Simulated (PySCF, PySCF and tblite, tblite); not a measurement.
# C₉H₁₀O₂S: telling isomers apart by computed NMR, part 3 of 4

PySCF and tblite. Atoms count from 0.

### Step 9. The ensemble, isomer B: properties at CAM-B3LYP/6-31G*

The job: settings as JSON, then the geometry in Å.

```
{"job": {"study": "conf", "smiles": "COC(=O)C1=CC=C/C1=C\\SC", "search": {"seed": 2578, "n_embed": 150, "ff_keep": 22, "window": 2.5, "nmax": 6, "temps": [250, 298.15, 350], "t_ref": 298.15, "order": 0.001}, "level": {"nmr": {"xc": "CAM-B3LYP", "basis": "6-31G*"}}, "kind": "conf"}, "charge": 0, "multiplicity": 1}
C      3.645105     1.294811    -0.112780
O      2.812151     0.153379    -0.011499
C      1.487654     0.399112     0.066140
O      1.036772     1.527578     0.049420
C      0.709648    -0.821594     0.167649
C      1.169323    -2.110985     0.190557
C      0.056003    -3.002764     0.301022
C     -1.090148    -2.276643     0.345864
C     -0.746373    -0.878514     0.265883
C     -1.568697     0.196148     0.276274
S     -3.280688     0.125830     0.391764
C     -3.666273     1.903097     0.344379
H      3.515148     1.940918     0.758751
H      3.401083     1.867283    -1.010909
H      4.665613     0.923324    -0.163132
H      2.198991    -2.411263     0.134777
H      0.138977    -4.073584     0.339763
H     -2.097749    -2.639733     0.427334
H     -1.143278     1.187322     0.208849
H     -4.745309     1.996359     0.411812
H     -3.195307     2.396047     1.189230
H     -3.313058     2.323258    -0.592269
```

Standard output:

```text
conformer  sym    E(xTB)   E(DFT)   G(298.15 K)  weight  dipole/D
    1     Cs      0.000    0.000    0.000   0.9660    1.223
    2     Cs      2.306    2.087    1.982   0.0340    4.238

mean shielding (ppm) by class
class atoms           250 K   298.15 K      350 K
  0 C  0            145.548    145.552    145.558
  1 O  1            183.029    183.075    183.138
  2 C  2             36.457     36.482     36.515
  3 O  3            -19.841    -20.137    -20.532
  4 C  4             77.885     77.854     77.812
  5 C  5             59.889     59.802     59.686
  6 C  6              71.49     71.484     71.475
  7 C  7             74.357     74.356     74.356
  8 C  8             63.969     63.988     64.013
  9 C  9             38.923     38.977     39.049
 10 S  10           500.942    500.993    501.063
 11 C  11           175.525    175.528    175.533
 12 H  12,13,14      28.623     28.624     28.624
 13 H  15            25.423     25.416     25.407
 14 H  16            26.208     26.207     26.205
 15 H  17            25.786     25.787     25.788
 16 H  18            23.727      23.74     23.757
 17 H  19,20,21       30.17     30.171     30.173
```

Run time: 1.8 min. Hardware: 1 thread of Intel Xeon Platinum 8488C, shared host. This counts the runs that the step sums up.

The search (ETKDG, MMFF94s, GFN2-xTB) embedded 150 structures, kept 2 distinct ones after the force field and 2 after xTB; 2 were carried on (window 2.5 kcal/mol at the search's own energies). Energies: CAM-B3LYP/6-31G* with D3(BJ).

Conformer by conformer (298 K):

| no. | group | mirror pair | ΔE xTB | ΔE DFT | ΔG | weight (%) | μ (D) | C0–O1–C2–O3 (°) | O1–C2–C4–C5 (°) | C8–C9–S10–C11 (°) | A, B, C (GHz) |
| --- | --- | --- | --- | --- | --- | --- | --- | --- | --- | --- | --- |
| 1 | Cs | no | 0.00 | 0.00 | 0.00 | 96.6 | 1.22 | 0 | 0 | -180 | 1.27, 0.50, 0.36 |
| 2 | Cs | no | 2.31 | 2.09 | 1.98 | 3.4 | 4.24 | 0 | 180 | -180 | 1.06, 0.59, 0.38 |

Energies in kcal/mol. ΔG holds xTB vibrations and rotation, symmetry numbers and mirror pairs.

Weights (%) by temperature:

```csv
no.,250 K,298 K,350 K
1,98.2,96.6,94.4
2,1.8,3.4,5.6
```

How the weights hang on the way they are made:

| scheme | 1 | 2 | mean μ (D) |
| --- | --- | --- | --- |
| DFT free energy | 97 | 3 | 1.33 |
| DFT energy, symmetry counted | 97 | 3 | 1.31 |
| DFT energy alone | 97 | 3 | 1.31 |
| xTB energy, symmetry counted | 98 | 2 | 1.28 |
| xTB free energy | 98 | 2 | 1.29 |
| lowest conformer only | 100 | 0 | 1.22 |
| equal weights | 50 | 50 | 2.73 |
| conformers found from three starts alone | 100 | 0 | 1.22 |

Shifts against references run at the same level (13C TMS 195.1, 17O H2O 327.3, 1H TMS 32.47 ppm of shielding), by class of atoms, at 298 K:

| atoms | environment | no. 1 | no. 2 | average |
| --- | --- | --- | --- | --- |
| C2 | ester carbonyl carbon | 158.6 | 157.1 | 158.6 |
| C9 | alkene CH | 156.2 | 152.9 | 156.1 |
| C5 | β carbon of a C=C–C=O unit | 135.1 | 140.4 | 135.3 |
| C8 | fully substituted alkene carbon | 131.1 | 130.0 | 131.1 |
| C6 | alkene CH | 123.6 | 123.9 | 123.6 |
| C7 | alkene CH | 120.7 | 120.7 | 120.7 |
| C4 | α carbon of a C=C–C=O unit | 117.1 | 119.0 | 117.2 |
| C0 | methyl carbon bonded to O | 49.5 | 49.3 | 49.5 |
| C11 | methyl carbon bonded to S | 19.5 | 19.3 | 19.5 |
| H18 | hydrogen on an alkene CH | 8.75 | 7.95 | 8.73 |
| H15 | hydrogen on a β carbon of a C=C–C=O unit | 7.04 | 7.46 | 7.05 |
| H17 | hydrogen on an alkene CH | 6.68 | 6.63 | 6.68 |
| H16 | hydrogen on an alkene CH | 6.26 | 6.33 | 6.26 |
| H12, H13, H14 | hydrogen on a methyl carbon bonded to O | 3.84 | 3.83 | 3.84 |
| H19, H20, H21 | hydrogen on a methyl carbon bonded to S | 2.30 | 2.23 | 2.29 |
| O3 | ester carbonyl oxygen | 346.9 | 364.9 | 347.5 |
| O1 | ester alkoxy oxygen | 144.4 | 141.5 | 144.3 |
| S10 | sulfide sulfur | 501 (σ) | 504 (σ) | 501 (σ) |

Effective distances for nuclear Overhauser effects, ⟨r⁻⁶⟩^(−1/6) over all pairs of two classes (Å): H15···H16 2.66; H16···H17 2.66; H18···H19 2.73; H17···H18 3.95; H12···H18 4.84.

### Step 10. Shieldings, isomer A, conformer 1: wB97X/6-31G*

The job: settings as JSON, then the geometry in Å.

```
{"job": {"xc": "wB97X", "basis": "6-31G*", "grid": 1, "kind": "nmr", "pop": false}, "charge": 0, "multiplicity": 1}
C     -4.784151    -0.541551    -0.371609
O     -3.424580    -0.684744    -0.001914
C     -2.551574     0.098711    -0.667499
O     -2.894018     0.877848    -1.527023
C     -1.175944    -0.114406    -0.223374
C     -0.081017     0.532024    -0.712335
C      1.078848     0.034077    -0.008113
C      2.351741     0.439821    -0.217704
S      3.725357    -0.162243     0.630057
C      5.042625     0.812069    -0.162270
C      0.594418    -0.957367     0.935843
C     -0.743592    -1.045575     0.808334
H     -5.345266    -1.232329     0.252875
H     -4.918812    -0.783723    -1.428392
H     -5.117995     0.485166    -0.204340
H     -0.068449     1.279515    -1.481940
H      2.570231     1.193690    -0.960091
H      4.867254     1.869653     0.010281
H      5.976780     0.512007     0.301028
H      5.069335     0.591350    -1.225084
H      1.232910    -1.503962     1.604270
H     -1.414513    -1.680645     1.354417
```

Standard output:

```text
final grid: 88016 points
cycle   1  E = -897.2073761091  dE =  2.805e+00  |g| = 9.667e-01  |ddm| = 4.877e+00
cycle   2  E = -897.1748182101  dE =  3.256e-02  |g| = 1.160e+00  |ddm| = 1.839e+00
cycle   3  E = -897.4159474242  dE = -2.411e-01  |g| = 1.294e-01  |ddm| = 9.783e-01
cycle   4  E = -897.4186929608  dE = -2.746e-03  |g| = 8.248e-02  |ddm| = 1.850e-01
cycle   5  E = -897.4202260248  dE = -1.533e-03  |g| = 1.296e-02  |ddm| = 8.339e-02
cycle   6  E = -897.4203234030  dE = -9.738e-05  |g| = 5.451e-03  |ddm| = 2.964e-02
cycle   7  E = -897.4203473648  dE = -2.396e-05  |g| = 2.611e-03  |ddm| = 1.507e-02
cycle   8  E = -897.4203530451  dE = -5.680e-06  |g| = 1.024e-03  |ddm| = 8.814e-03
cycle   9  E = -897.4203537011  dE = -6.560e-07  |g| = 4.478e-04  |ddm| = 2.449e-03
cycle  10  E = -897.4203538278  dE = -1.268e-07  |g| = 9.775e-05  |ddm| = 1.323e-03
cycle  11  E = -897.4203538388  dE = -1.097e-08  |g| = 5.939e-05  |ddm| = 3.541e-04
cycle  12  E = -897.4203538407  dE = -1.942e-09  |g| = 1.743e-05  |ddm| = 1.387e-04
cycle  13  E = -897.4203538410  dE = -2.806e-10  |g| = 1.104e-05  |ddm| = 4.767e-05
converged SCF energy = -897.4203538410

GIAO shielding tensors (ppm)
atom      isotropic    diamagn.    paramagn.     s11        s22        s33       span
  0 C      148.731     236.947     -88.216    122.306    135.370    188.518     66.212
  1 O      184.399     397.475    -213.076     20.053    255.207    277.937    257.884
  2 C       41.003     251.562    -210.559    -44.540     73.074     94.476    139.017
  3 O      -31.997     402.290    -434.287   -276.248   -160.200    340.457    616.705
  4 C       67.417     258.024    -190.607    -10.296     74.316    138.231    148.527
  5 C       69.656     265.631    -195.975    -25.332     74.189    160.109    185.440
  6 C       65.694     252.887    -187.193    -16.860     59.722    154.222    171.082
  7 C       49.287     267.308    -218.020    -36.677     40.375    144.164    180.841
  8 S      526.827    1058.584    -531.757    359.640    510.094    710.745    351.105
  9 C      180.036     251.922     -71.886    159.863    180.337    199.908     40.045
 10 C       85.160     263.442    -178.282     -7.381     95.026    167.836    175.217
 11 C       70.727     262.645    -191.918    -20.762     72.846    160.098    180.861
 12 H       28.905      26.209       2.696     24.913     27.786     34.017      9.104
 13 H       28.566      25.250       3.316     24.785     26.585     34.329      9.544
 14 H       28.557      25.413       3.144     24.778     26.584     34.310      9.532
 15 H       25.622      34.904      -9.282     23.685     23.909     29.271      5.586
 16 H       25.599      36.245     -10.646     22.190     23.035     31.572      9.382
 17 H       30.184      29.769       0.415     25.261     28.602     36.689     11.428
 18 H       30.678      27.970       2.707     25.797     27.916     38.320     12.522
 19 H       30.187      29.569       0.617     25.261     28.604     36.695     11.434
 20 H       26.149      31.940      -5.790     22.920     25.006     30.523      7.603
 21 H       25.731      32.101      -6.370     23.120     24.359     29.714      6.594
```

Wall time 41 s (1 thread of Intel Xeon Platinum 8488C, shared host); peak memory 1.2 GiB.

In short: HOMO -8.33 eV, LUMO -0.04 eV; dipole 3.38 D.

### Step 11. Single-point energy, isomer A, conformer 1: HSE06/6-31G*

Changed since step 10:

```diff
@@ -1,2 +1,2 @@
-{"job": {"xc": "wB97X", "basis": "6-31G*", "grid": 1, "kind": "nmr", "pop": false}, "charge": 0, "multiplicity": 1}
+{"job": {"xc": "HSE06", "basis": "6-31G*", "kind": "sp"}, "charge": 0, "multiplicity": 1}
 C     -4.784151    -0.541551    -0.371609
```

Standard output:

```text
coarse grid: 19776 points
cycle   1  E = -896.8300716044  dE =  2.132e+00  |g| = 9.422e-01  |ddm| = 5.001e+00
cycle   2  E = -896.3621626626  dE =  4.679e-01  |g| = 1.730e+00  |ddm| = 2.662e+00
cycle   3  E = -896.9996417287  dE = -6.375e-01  |g| = 3.337e-01  |ddm| = 1.997e+00
cycle   4  E = -897.0223332160  dE = -2.269e-02  |g| = 1.033e-01  |ddm| = 3.650e-01
cycle   5  E = -897.0241720778  dE = -1.839e-03  |g| = 3.291e-02  |ddm| = 1.036e-01
cycle   6  E = -897.0244116991  dE = -2.396e-04  |g| = 1.087e-02  |ddm| = 3.885e-02
cycle   7  E = -897.0244364880  dE = -2.479e-05  |g| = 4.769e-03  |ddm| = 1.599e-02
cycle   8  E = -897.0244423150  dE = -5.827e-06  |g| = 1.593e-03  |ddm| = 6.694e-03
final grid: 188760 points
cycle   9  E = -896.9045610854  dE = -4.521e-05  |g| = 8.421e-03  |ddm| = 4.215e-02
cycle  10  E = -896.9045179360  dE =  4.315e-05  |g| = 1.460e-02  |ddm| = 2.705e-02
cycle  11  E = -896.9045775317  dE = -5.960e-05  |g| = 3.914e-03  |ddm| = 2.072e-02
cycle  12  E = -896.9045816226  dE = -4.091e-06  |g| = 4.783e-04  |ddm| = 4.145e-03
cycle  13  E = -896.9045816807  dE = -5.812e-08  |g| = 1.780e-04  |ddm| = 8.559e-04
cycle  14  E = -896.9045816877  dE = -7.036e-09  |g| = 8.014e-05  |ddm| = 2.774e-04
cycle  15  E = -896.9045816894  dE = -1.650e-09  |g| = 2.052e-05  |ddm| = 1.082e-04
cycle  16  E = -896.9045816895  dE = -9.936e-11  |g| = 5.807e-06  |ddm| = 2.245e-05
converged SCF energy = -896.9045816895
```

Wall time 46 s (1 thread of Intel Xeon Platinum 8488C, shared host); peak memory 0.94 GiB.

This run: HOMO -5.71 eV, LUMO -2.34 eV; dipole 3.81 D.

### Step 12. Shieldings, isomer A, conformer 2: wB97X/6-31G*

The job: settings as JSON, then the geometry in Å.

```
{"job": {"xc": "wB97X", "basis": "6-31G*", "grid": 1, "kind": "nmr", "pop": false}, "charge": 0, "multiplicity": 1}
C     -3.965316    -1.821809     1.194589
O     -2.696406    -1.285116     0.861947
C     -2.717597    -0.188288     0.073321
O     -3.744566     0.308722    -0.325507
C     -1.372642     0.300304    -0.223191
C     -0.184412    -0.215790     0.196627
C      0.871913     0.606049    -0.351217
C      2.195430     0.409875    -0.154410
S      3.440066     1.401670    -0.814597
C      4.908380     0.557427    -0.148453
C      0.225516     1.648810    -1.128099
C     -1.106579     1.467256    -1.051933
H     -4.561921    -1.083211     1.735072
H     -3.775634    -2.690556     1.820126
H     -4.505782    -2.111164     0.290292
H     -0.036669    -1.075463     0.821204
H      2.544043    -0.413474     0.452132
H      5.774222     1.103825    -0.507679
H      4.880624     0.580579     0.936788
H      4.937965    -0.464358    -0.514646
H      0.761014     2.414344    -1.657340
H     -1.882058     2.054002    -1.505874
```

Standard output:

```text
final grid: 88016 points
cycle   1  E = -897.2059108178  dE =  2.802e+00  |g| = 9.682e-01  |ddm| = 4.877e+00
cycle   2  E = -897.1641747359  dE =  4.174e-02  |g| = 1.179e+00  |ddm| = 1.854e+00
cycle   3  E = -897.4154713075  dE = -2.513e-01  |g| = 1.358e-01  |ddm| = 1.001e+00
cycle   4  E = -897.4185832591  dE = -3.112e-03  |g| = 8.106e-02  |ddm| = 1.846e-01
cycle   5  E = -897.4200517780  dE = -1.469e-03  |g| = 1.257e-02  |ddm| = 8.335e-02
cycle   6  E = -897.4201499924  dE = -9.821e-05  |g| = 5.342e-03  |ddm| = 2.935e-02
cycle   7  E = -897.4201741109  dE = -2.412e-05  |g| = 2.209e-03  |ddm| = 1.545e-02
cycle   8  E = -897.4201794482  dE = -5.337e-06  |g| = 7.526e-04  |ddm| = 8.390e-03
cycle   9  E = -897.4201799210  dE = -4.727e-07  |g| = 3.292e-04  |ddm| = 2.589e-03
cycle  10  E = -897.4201799852  dE = -6.423e-08  |g| = 1.237e-04  |ddm| = 8.047e-04
cycle  11  E = -897.4201799962  dE = -1.095e-08  |g| = 5.552e-05  |ddm| = 3.847e-04
cycle  12  E = -897.4201799976  dE = -1.418e-09  |g| = 1.909e-05  |ddm| = 9.796e-05
cycle  13  E = -897.4201799979  dE = -3.342e-10  |g| = 1.002e-05  |ddm| = 6.118e-05
converged SCF energy = -897.4201799979

GIAO shielding tensors (ppm)
atom      isotropic    diamagn.    paramagn.     s11        s22        s33       span
  0 C      148.619     237.540     -88.921    122.159    135.208    188.490     66.332
  1 O      189.094     400.083    -210.989     23.712    255.771    287.798    264.086
  2 C       41.066     250.402    -209.336    -46.172     74.387     94.983    141.154
  3 O      -37.548     399.466    -437.014   -289.648   -162.279    339.283    628.931
  4 C       67.357     257.500    -190.143     -7.369     71.410    138.032    145.401
  5 C       71.929     266.702    -194.774    -21.129     77.708    159.207    180.336
  6 C       65.142     252.608    -187.466    -17.037     59.944    152.519    169.556
  7 C       49.900     267.848    -217.948    -36.485     42.011    144.174    180.659
  8 S      526.012    1057.717    -531.705    357.110    509.962    710.963    353.853
  9 C      180.053     252.109     -72.055    159.919    180.412    199.828     39.909
 10 C       85.293     262.844    -177.551     -7.877     94.982    168.774    176.651
 11 C       69.998     261.496    -191.498    -22.701     71.655    161.039    183.741
 12 H       28.561      25.838       2.723     24.811     26.490     34.380      9.569
 13 H       28.921      27.265       1.656     24.933     27.866     33.965      9.032
 14 H       28.549      25.901       2.648     24.802     26.494     34.351      9.549
 15 H       25.924      36.113     -10.189     23.588     24.213     29.972      6.384
 16 H       25.674      37.715     -12.041     22.275     23.005     31.743      9.468
 17 H       30.680      27.823       2.858     25.800     27.909     38.331     12.531
 18 H       30.198      29.986       0.212     25.303     28.614     36.678     11.375
 19 H       30.199      30.071       0.128     25.303     28.620     36.674     11.372
 20 H       26.106      30.533      -4.427     22.891     25.048     30.378      7.487
 21 H       25.592      30.582      -4.990     23.235     24.781     28.760      5.525
```

It took 41 s on 1 thread of Intel Xeon Platinum 8488C, shared host; peak memory 1.2 GiB.

This run: HOMO -8.34 eV, LUMO -0.05 eV; dipole 5.35 D.

### Step 13. Single-point energy, isomer A, conformer 2: HSE06/6-31G*

Changed since step 12:

```diff
@@ -1,2 +1,2 @@
-{"job": {"xc": "wB97X", "basis": "6-31G*", "grid": 1, "kind": "nmr", "pop": false}, "charge": 0, "multiplicity": 1}
+{"job": {"xc": "HSE06", "basis": "6-31G*", "kind": "sp"}, "charge": 0, "multiplicity": 1}
 C     -3.965316    -1.821809     1.194589
```

Standard output:

```text
coarse grid: 19776 points
cycle   1  E = -896.8279751148  dE =  2.130e+00  |g| = 9.427e-01  |ddm| = 5.002e+00
cycle   2  E = -896.3187971750  dE =  5.092e-01  |g| = 1.769e+00  |ddm| = 2.682e+00
cycle   3  E = -896.9894341358  dE = -6.706e-01  |g| = 3.816e-01  |ddm| = 2.048e+00
cycle   4  E = -897.0204809491  dE = -3.105e-02  |g| = 1.141e-01  |ddm| = 4.413e-01
cycle   5  E = -897.0227633894  dE = -2.282e-03  |g| = 4.731e-02  |ddm| = 1.400e-01
cycle   6  E = -897.0232544968  dE = -4.911e-04  |g| = 1.928e-02  |ddm| = 6.576e-02
cycle   7  E = -897.0233527153  dE = -9.822e-05  |g| = 5.455e-03  |ddm| = 2.525e-02
cycle   8  E = -897.0233590663  dE = -6.351e-06  |g| = 2.150e-03  |ddm| = 7.356e-03
final grid: 188760 points
cycle   9  E = -896.9047303764  dE = -5.039e-05  |g| = 7.713e-03  |ddm| = 3.901e-02
cycle  10  E = -896.9047108390  dE =  1.954e-05  |g| = 1.149e-02  |ddm| = 1.833e-02
cycle  11  E = -896.9047438356  dE = -3.300e-05  |g| = 2.947e-03  |ddm| = 1.320e-02
cycle  12  E = -896.9047464191  dE = -2.584e-06  |g| = 5.002e-04  |ddm| = 3.891e-03
cycle  13  E = -896.9047464916  dE = -7.249e-08  |g| = 1.460e-04  |ddm| = 8.208e-04
cycle  14  E = -896.9047464959  dE = -4.231e-09  |g| = 7.316e-05  |ddm| = 1.910e-04
cycle  15  E = -896.9047464971  dE = -1.218e-09  |g| = 2.431e-05  |ddm| = 9.736e-05
cycle  16  E = -896.9047464972  dE = -1.298e-10  |g| = 7.633e-06  |ddm| = 3.038e-05
converged SCF energy = -896.9047464972
```

Wall time 46 s (1 thread of Intel Xeon Platinum 8488C, shared host); peak memory 0.95 GiB.

Key values: HOMO -5.74 eV, LUMO -2.35 eV; dipole 5.62 D.

(Continued in part 4 of 4.)
